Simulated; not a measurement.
# AgF: how the settings move a single-point run

How sensitive is a single-point run of AgF to its settings? A reference run comes first, then two runs with altered input. The cell is built on a prototype (h-MgO type) and needn't be the phase found in nature.

Computed with an electronic-structure code (reference: DFT, PBEsol, plane waves, PAW, unless a step's input says otherwise).

## (1) The starting structure

Symmetry: P6_3/mmc, No. 194, hexagonal system. Conventional cell: a = 4.117 Å, b = 4.117 Å, c = 4.859 Å, α = 90.00°, β = 90.00°, γ = 120.00°. Ag (site symmetry -6m2) has 5 F at 2.38 to 2.43 Å as nearest neighbours. F (site symmetry -6m2) is surrounded by 5 Ag at 2.38 to 2.43 Å.

Coordinates:

```cif
data_structure
_symmetry_space_group_name_H-M 'P6_3/mmc'
_symmetry_Int_Tables_number 194
_cell_length_a 4.1172
_cell_length_b 4.1172
_cell_length_c 4.8593
_cell_angle_alpha 90.000
_cell_angle_beta 90.000
_cell_angle_gamma 120.000
_cell_volume 71.34
loop_
_atom_site_label
_atom_site_type_symbol
_atom_site_symmetry_multiplicity
_atom_site_Wyckoff_symbol
_atom_site_fract_x
_atom_site_fract_y
_atom_site_fract_z
_atom_site_occupancy
Ag1 Ag 2 c 0.33333 0.66667 0.25000 1
F1 F 2 d 0.66667 0.33333 0.25000 1
```

## (2) Baseline

The input, input.yaml:

```yaml
crystal:
  lattice:
    - [4.1171875158, 0.0, 0.0]
    - [-2.0585937579, 3.5655889808, 0.0]
    - [0.0, 0.0, 4.8593432242]
  atoms:
    - { symbol: Ag, position: [0.3333333333, 0.6666666667, 0.25] }
    - { symbol: Ag, position: [0.6666666667, 0.3333333333, 0.75] }
    - { symbol: F, position: [0.6666666667, 0.3333333333, 0.25] }
    - { symbol: F, position: [0.3333333333, 0.6666666667, 0.75] }
kpoints:
  mp_grid: { grid: [6, 6, 4] }
hamiltonian:
  xc: pbesol
scf:
  occupations: { method: fermi_dirac, width: 0.02 }
  n_extra_bands: 5
output:
  forces: true
  stress: true
  eigenvalues: true
```

Command:

```
$ dft run input.yaml --threads 4 --pin off --max-ram 3686MiB --backend cpu --events-out ev --progress --plain --runs-dir out
```

Excerpt of the output:

```text
[...]
Basis set: ecut = 420 eV, 1385 PW (Γ), exchange–correlation on 60×60×72 points (8 copies of the dense FFT grid, shifted against one another)
[...]
k-points: 21 of 144
[...]
SCF iter   1: F=—  HF=-16642.870986 eV  |F-HF|=—  |Δ(HF+E_count)|=         —  Δρ=1.40e-2  dr2=9.47e-2  ethr=1.77e-3  ⟨swp⟩=5.3  Hψ=2318  notcnv=0
preconditioner: auto → Resta (q_TF=auto, 2.588 Å⁻¹)  ε∞=6.7  [insulator: Δε(μ)=0.364 eV  Ē_g=11.037 eV  σ=0.020 eV  W_gap=0.84  n_scr=22 (ndim 8)  ℏωp=26.4 eV  f_vac=0.200  D(μ)=0.62/eV (n_scr^D=0)  ε∞_Penn≈6.7]
SCF iter   2: F=—  HF=-16642.848903 eV  |F-HF|=—  |Δ(HF+E_count)|=   2.21e-2  Δρ=3.44e-3  dr2=3.58e-3  ethr=1.82e-4  ⟨swp⟩=2.0  Hψ=1282  notcnv=0  defer=18
[...]
SCF iter   6: F=—  HF=-16642.848530 eV  |F-HF|=—  |Δ(HF+E_count)|=   8.60e-6  Δρ=2.19e-5  dr2=5.11e-7  ethr=1.28e-8  ⟨swp⟩=2.0  Hψ=942  notcnv=0  defer=18
SCF iter   7: F=-16642.848531 eV  HF=-16642.848531 eV  |F-HF|=3.59e-9  |Δ(HF+E_count)|=   1.12e-6  Δρ=9.04e-6  dr2=4.98e-8  ethr=1.92e-10  ⟨swp⟩=8.0  Hψ=2672  notcnv=0
[...]
SCF converged after 7 iterations
Free energy (F): -16642.848531 eV
[...]
E sigma→0 (E₀):  -16642.848007 eV
[...]
Fermi energy:    6.809910 eV
[...]
  P = ⅓ Tr σ = -0.8361 GPa (-8.361 kbar)
[...]
```

Run time: 1.8 s. Hardware: 4 threads of an x86-64 CPU, shared host; peak memory 0.39 GiB.

## (3) Changing settings: occupations.method methfessel_paxton, occupations.width 0.5

Edit input.yaml of step 2 so:

```diff
@@ -15,3 +15,3 @@
 scf:
-  occupations: { method: fermi_dirac, width: 0.02 }
+  occupations: { method: methfessel_paxton, width: 0.5 }
   n_extra_bands: 5
```

Command:

```
$ dft run input.yaml --threads 4 --pin off --max-ram 3686MiB --backend cpu --events-out ev --progress --plain --runs-dir out
```

Output, shortened:

```text
Warning: RAYON_NUM_THREADS=4 ignored (pool sized by the plan → 4); use --threads N
scf.n_extra_bands = 5 over 26 filled bands (N_el = 52.0): the run solves 31 bands
[...]
Pseudopotentials: kind: paw
Pseudopotential: Ag, paw, valence charge 19, recommended cutoff 420 eV (normal), Ag.paw
Pseudopotential: F, paw, valence charge 7, recommended cutoff 420 eV (normal), F.paw
Functional definition: PBEsol
[...]
Crystal: 4 atoms, lattice volume = 71.336 Å³
Basis set: ecut = 420 eV, 1385 PW (Γ), exchange–correlation on 60×60×72 points (8 copies of the dense FFT grid, shifted against one another)
Bands: 31, of which v1, the nominal top of the filled ones, is band 26 counted from 1 (25 counted from 0)
Symmetry: 24 space group operations
Space group: P63/mmc (ITA 194), of the structure as read, at distance tolerance 4.1e-5 Å
k-points: 21 of 144
[...]
SCF iter   1: F=—  HF=-16642.843263 eV  |F-HF|=—  |Δ(HF+E_count)|=         —  Δρ=1.51e-2  dr2=1.08e-1  ethr=1.77e-3  ⟨swp⟩=5.0  Hψ=2147  notcnv=0
[...]
SCF iter   7: F=-16642.816304 eV  HF=-16642.816304 eV  |F-HF|=3.35e-10  |Δ(HF+E_count)|=   8.90e-9  S|Δr|=    0.00e0  Δρ=1.04e-6  dr2=4.31e-10  ethr=4.88e-11  ⟨swp⟩=2.0  Hψ=2053  notcnv=0
[...]
SCF converged after 7 iterations
Stability not checked: this state was not tested for a lower state beside it, because cold or Methfessel-Paxton smearing, or corrected tetrahedra, fill the levels in a way that the test cannot read (fill_not_monotonic; see scf.lower_state_search)
Free energy (F): -16642.816304 eV
[...]
E sigma→0 (E₀):  -16642.843308 eV
Entropy (-TS):   0.108018 eV (27.005 meV/atom)
Fermi energy:    6.860962 eV
[...]
--- Forces (eV/Å), atoms counted from 1 ---
  atom   1  Ag     0.00000000    -0.00000000    -0.00000000
  atom   2  Ag     0.00000000     0.00000000     0.00000000
  atom   3  F      0.00000000    -0.00000000    -0.00000000
  atom   4  F      0.00000000     0.00000000     0.00000000
[...]
--- Stress (GPa, compression-positive) ---
       -0.590409      -0.000000      -0.000000
        0.000000      -0.590409       0.000000
       -0.000000       0.000000      -2.102552
  P = ⅓ Tr σ = -1.0945 GPa (-10.945 kbar)
--- Band table (eV; the first three rows and the last of 21) ---
[...]
```

It took 2 s on 4 threads of an x86-64 CPU, shared host; peak memory 0.39 GiB.

Changing the smearing moves the energy by +1.2 meV/atom (σ→0 values).

## (4) Changing settings: xc r2scan

Edit input.yaml of step 2 so:

```diff
@@ -13,3 +13,3 @@
 hamiltonian:
-  xc: pbesol
+  xc: r2scan
 scf:
```

Command:

```
$ dft run input.yaml --threads 4 --pin off --max-ram 3686MiB --backend cpu --events-out ev --progress --plain --runs-dir out
```

Output, shortened:

```text
Warning: RAYON_NUM_THREADS=4 ignored (pool sized by the plan → 4); use --threads N
scf.n_extra_bands = 5 over 26 filled bands (N_el = 52.0): the run solves 31 bands
[...]
Pseudopotentials: kind: paw
Pseudopotential: Ag, paw, valence charge 19, recommended cutoff 500 eV (meta_gga), Ag.paw
Pseudopotential: F, paw, valence charge 7, recommended cutoff 500 eV (meta_gga), F.paw
Functional definition: r2SCAN
[...]
Crystal: 4 atoms, lattice volume = 71.336 Å³
Basis set: ecut = 500 eV, 1835 PW (Γ), exchange–correlation on 128×128×144 points (64 copies of the dense FFT grid, shifted against one another)
Bands: 31, of which v1, the nominal top of the filled ones, is band 26 counted from 1 (25 counted from 0)
Symmetry: 24 space group operations
Space group: P63/mmc (ITA 194), of the structure as read, at distance tolerance 4.1e-5 Å
k-points: 21 of 144
[...]
SCF iter   1: F=—  HF=-16825.846054 eV  |F-HF|=—  |Δ(HF+E_count)|=         —  Δρ=1.29e-2  dr2=1.11e-1  dr2_τ=5.94e-2  ethr=1.77e-3  ⟨swp⟩=5.4  Hψ=2365  notcnv=0
[...]
SCF iter   8: F=-16825.843933 eV  HF=-16825.843933 eV  |F-HF|=1.21e-9  |Δ(HF+E_count)|=   4.95e-9  Δρ=3.84e-6  dr2=8.13e-9  dr2_τ=8.21e-10  ethr=1.92e-10  ⟨swp⟩=8.0  Hψ=2659  notcnv=0
[...]
SCF converged after 8 iterations
Free energy (F): -16825.843933 eV
[...]
E sigma→0 (E₀):  -16825.843916 eV
Entropy (-TS):   -0.000033 eV (-0.008 meV/atom)
Fermi energy:    6.675390 eV
[...]
--- Forces (eV/Å), atoms counted from 1 ---
  atom   1  Ag    -0.00000000    -0.00000000    -0.00000000
  atom   2  Ag     0.00000000     0.00000000     0.00000000
  atom   3  F     -0.00000000    -0.00000000    -0.00000000
  atom   4  F      0.00000000     0.00000000     0.00000000
[...]
--- Stress (GPa, compression-positive) ---
        0.018035       0.000000      -0.000000
        0.000000       0.018035       0.000000
       -0.000000       0.000000       0.019107
  P = ⅓ Tr σ = 0.0184 GPa (0.184 kbar)
--- Band table (eV; the first three rows and the last of 21) ---
[...]
```

Run time: 3.7 s. Hardware: 4 threads of an x86-64 CPU, shared host; peak memory 0.56 GiB.

Total energies don't compare across a change of functional; the pressure goes from -0.8 to 0.0 GPa and a gap of 0.23 eV opens on the mesh. At this fixed cell a higher pressure means that this functional prefers a larger volume than the reference. Cost: 8 SCF cycles against 7, 3.7 s against 1.8 s.

## (5) Side by side

```tsv
run	ending	energy change	pressure (GPa)	gap (eV)	force (eV/Å)	cycles	time
reference	converged	0	-0.8	0.00	0.00	7	1.8 s
1: occupations.method methfessel_paxton, occupations.width 0.5	converged	+1.2 meV/atom (σ→0)	-1.1	0.00	0.00	7	2 s
2: xc r2scan	converged	not comparable	0.0	0.23	0.00	8	3.7 s
```

Residual by cycle in the longest SCF loop of each run; runs are numbered as in the table. The quantity is the density residual dr2, in eV.

```tsv
cycle	reference	run 1	run 2
1	0.0947	0.108	0.111
2	0.00358	0.141	0.0138
3	4.0e-4	0.00528	0.00327
4	6.2e-5	1.4e-4	2.7e-4
5	6.6e-6	1.8e-6	6.1e-5
6	5.1e-7	2.5e-8	4.1e-6
7	5.0e-8	4.3e-10	2.8e-7
8	-	-	8.1e-9
```

**Reading.** «occupations.method methfessel_paxton, occupations.width 0.5» moves the energy by +1.2 meV/atom.
